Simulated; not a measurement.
A first try at harmonic frequencies at the relaxed geometry of C3H5As, SMILES C#CC[AsH2], using the program, Python API.

The script reads `c3h5as.xyz`:
```text
9

C    -1.82310   -0.11850   -0.76950
C    -0.81720   -0.36860   -0.15400
C     0.40490   -0.67260    0.59400
As    1.73680    0.76100    0.34080
H    -2.70600    0.10140   -1.31000
H     0.16300   -0.76160    1.67300
H     0.82730   -1.63300    0.23340
H     1.52480    0.79810   -1.20900
H     0.68940    1.89390    0.60130
```

Script `freq_c3h5as.py`:
```python
'''Vibrations of C3H5As.'''

import itertools

import dft as az
from ase.data import atomic_numbers, covalent_radii
import numpy as np

molecule = az.Crystal.molecule_from_extxyz('c3h5as.xyz')

calc = molecule.calculation().basis(gaussian='def2-SVP').functional('hf')
symbols = [site.symbol for site in molecule.cartesian_sites]
start = np.array([site.position_ang for site in molecule.cartesian_sites], dtype=float)
r = calc.relax(force_tolerance=0.003, max_steps=30).report
end = np.array(r['positions_ang'])

# pairs closer than 1.2 times the sum of covalent radii, before or after
radius = [covalent_radii[atomic_numbers[s]] for s in symbols]
span = lambda where, i, j: np.linalg.norm(where[i] - where[j])
bonded = [(i, j) for i, j in itertools.combinations(range(len(symbols)), 2) if min(span(start, i, j), span(end, i, j)) < 1.2 * (radius[i] + radius[j])]
print('pair        before    after (A)')
for i, j in bonded:
    print(f'{symbols[i]}{i}-{symbols[j]}{j}'.ljust(10), f'{span(start, i, j):8.4f} {span(end, i, j):8.4f}')
for first, second in list(itertools.combinations(bonded, 2)):
    shared = set(first) & set(second)
    if shared and symbols[(j := shared.pop())] != 'H':
        i, k = sorted((set(first) | set(second)) - {j})
        u, v = end[i] - end[j], end[k] - end[j]
        angle = np.degrees(np.arccos(np.clip(u @ v / np.linalg.norm(u) / np.linalg.norm(v), -1, 1)))
        print(f'final angle {symbols[i]}{i}-{symbols[j]}{j}-{symbols[k]}{k}: {angle:.2f} deg')

# frequencies need a stationary point, so they are taken at the relaxed geometry
minimum = az.Crystal.molecule()
for symbol, place in zip(symbols, end):
    minimum = minimum.atom(symbol, place.tolist())
vibrating = (
    minimum.calculation()
    .basis(gaussian='def2-SVP')
    .functional('hf')
    .phonons(temperatures=(200, 600, 100))
)
vib = vibrating.run(threads=1).report['vibrations']
sums = vib['harmonic_sums']
modes = [m['omega_inv_cm'] for m in sums['modes_at_gamma'] if m['rigid_motion'] == 'no']
for number, w in enumerate(modes, start=1):
    print(f'mode {number:2d} {w:9.1f} 1/cm {w / 8065.544 * 1000:8.2f} meV')
print('imaginary modes:', sum(w < 0 for w in modes), ' zero-point energy:', round(sums['zero_point_energy_ev'], 4), 'eV')
print('T (K)   F_vib (eV)   S_vib (meV/K)   C_vib (meV/K)')
for row in zip(sums['temperatures_k'], sums['vibrational_free_energy_ev'], vib['entropy_ev_per_k'], vib['heat_capacity_ev_per_k']):
    print(f'{row[0]:6.1f} {row[1]:11.4f} {1000 * row[2]:13.4f} {1000 * row[3]:15.4f}')

# all hydrogen replaced by deuterium
heavier = vibrating.phonons(masses={'H': 2.014102}).run(threads=1).report['vibrations']['harmonic_sums']
print('deuterated (1/cm):', ' '.join(f'{m["omega_inv_cm"]:.0f}' for m in heavier['modes_at_gamma'] if m['rigid_motion'] == 'no'))
print('zero-point energy falls by', round(sums['zero_point_energy_ev'] - heavier['zero_point_energy_ev'], 4), 'eV')
```

```console
$ python freq_c3h5as.py
Traceback (most recent call last):
  File "freq_c3h5as.py", line 14, in <module>
    r = calc.relax(force_tolerance=0.003, max_steps=30).report
        ^^^^^^^^^^^^^^^^^^^^^^^^^^^^^^^^^^^^^^^^^^^^^^^^^^^^^^
AttributeError: 'Calculation' object has no attribute 'report'
$ echo $?
1
```

What is wrong, and how is it mended?

The fault: the calculation is never run. The cap on steps that the faulty run carried goes too. Mended:

```diff
--- before
+++ after
@@ -13,3 +13,3 @@
 start = np.array([site.position_ang for site in molecule.cartesian_sites], dtype=float)
-r = calc.relax(force_tolerance=0.003, max_steps=30).report
+r = calc.relax(force_tolerance=0.003).run(threads=1).report
 end = np.array(r['positions_ang'])
```

After the fix:

```console
$ python freq_c3h5as.py
pair        before    after (A)
C0-C1        1.2055   1.1924
C0-H4        1.0583   1.0648
C1-C2        1.4647   1.4613
C2-As3       1.9731   1.9892
C2-H5        1.1094   1.0905
C2-H6        1.1094   1.0905
As3-H7       1.5647   1.5085
As3-H8       1.5647   1.5085
final angle C1-C0-H4: 179.95 deg
final angle C0-C1-C2: 179.62 deg
final angle C1-C2-As3: 115.72 deg
final angle C1-C2-H5: 110.16 deg
final angle C1-C2-H6: 110.16 deg
final angle As3-C2-H5: 106.70 deg
final angle As3-C2-H6: 106.70 deg
final angle C2-As3-H7: 96.74 deg
final angle C2-As3-H8: 96.74 deg
final angle H5-C2-H6: 107.00 deg
final angle H7-As3-H8: 94.41 deg
mode  1     162.7 1/cm    20.17 meV
mode  2     166.6 1/cm    20.66 meV
mode  3     386.6 1/cm    47.93 meV
mode  4     449.5 1/cm    55.73 meV
mode  5     623.7 1/cm    77.33 meV
mode  6     663.7 1/cm    82.29 meV
mode  7     803.5 1/cm    99.62 meV
mode  8     824.1 1/cm   102.18 meV
mode  9     854.7 1/cm   105.97 meV
mode 10     977.8 1/cm   121.23 meV
mode 11    1024.8 1/cm   127.06 meV
mode 12    1095.8 1/cm   135.87 meV
mode 13    1277.2 1/cm   158.35 meV
mode 14    1329.3 1/cm   164.81 meV
mode 15    1553.6 1/cm   192.62 meV
mode 16    2350.9 1/cm   291.48 meV
mode 17    2352.7 1/cm   291.70 meV
mode 18    2388.3 1/cm   296.11 meV
mode 19    3215.3 1/cm   398.65 meV
mode 20    3272.0 1/cm   405.68 meV
mode 21    3622.3 1/cm   449.11 meV
imaginary modes: 0  zero-point energy: 1.8223 eV
T (K)   F_vib (eV)   S_vib (meV/K)   C_vib (meV/K)
 200.0      1.8074        0.2050          0.3100
 300.0      1.7788        0.3691          0.5126
 400.0      1.7333        0.5422          0.6938
 500.0      1.6704        0.7135          0.8419
 600.0      1.5908        0.8781          0.9630
deuterated (1/cm): 120 154 327 426 488 519 637 653 690 774 780 897 956 1079 1200 1674 1675 2199 2342 2427 2855
zero-point energy falls by 0.4045 eV
```

The frequencies are harmonic and unscaled, in a modest basis. The result belongs to the one conformer reached from this start, and soft torsions count as harmonic oscillators. Timing: 6.4 min on 1 thread of Arm Neoverse N1, with other jobs on the host, peak memory 0.28 GiB.

(A comment or docstring line of the script was reworded after the run, the code is as it ran; lines on the test bed's own set-up are left out of the output.)
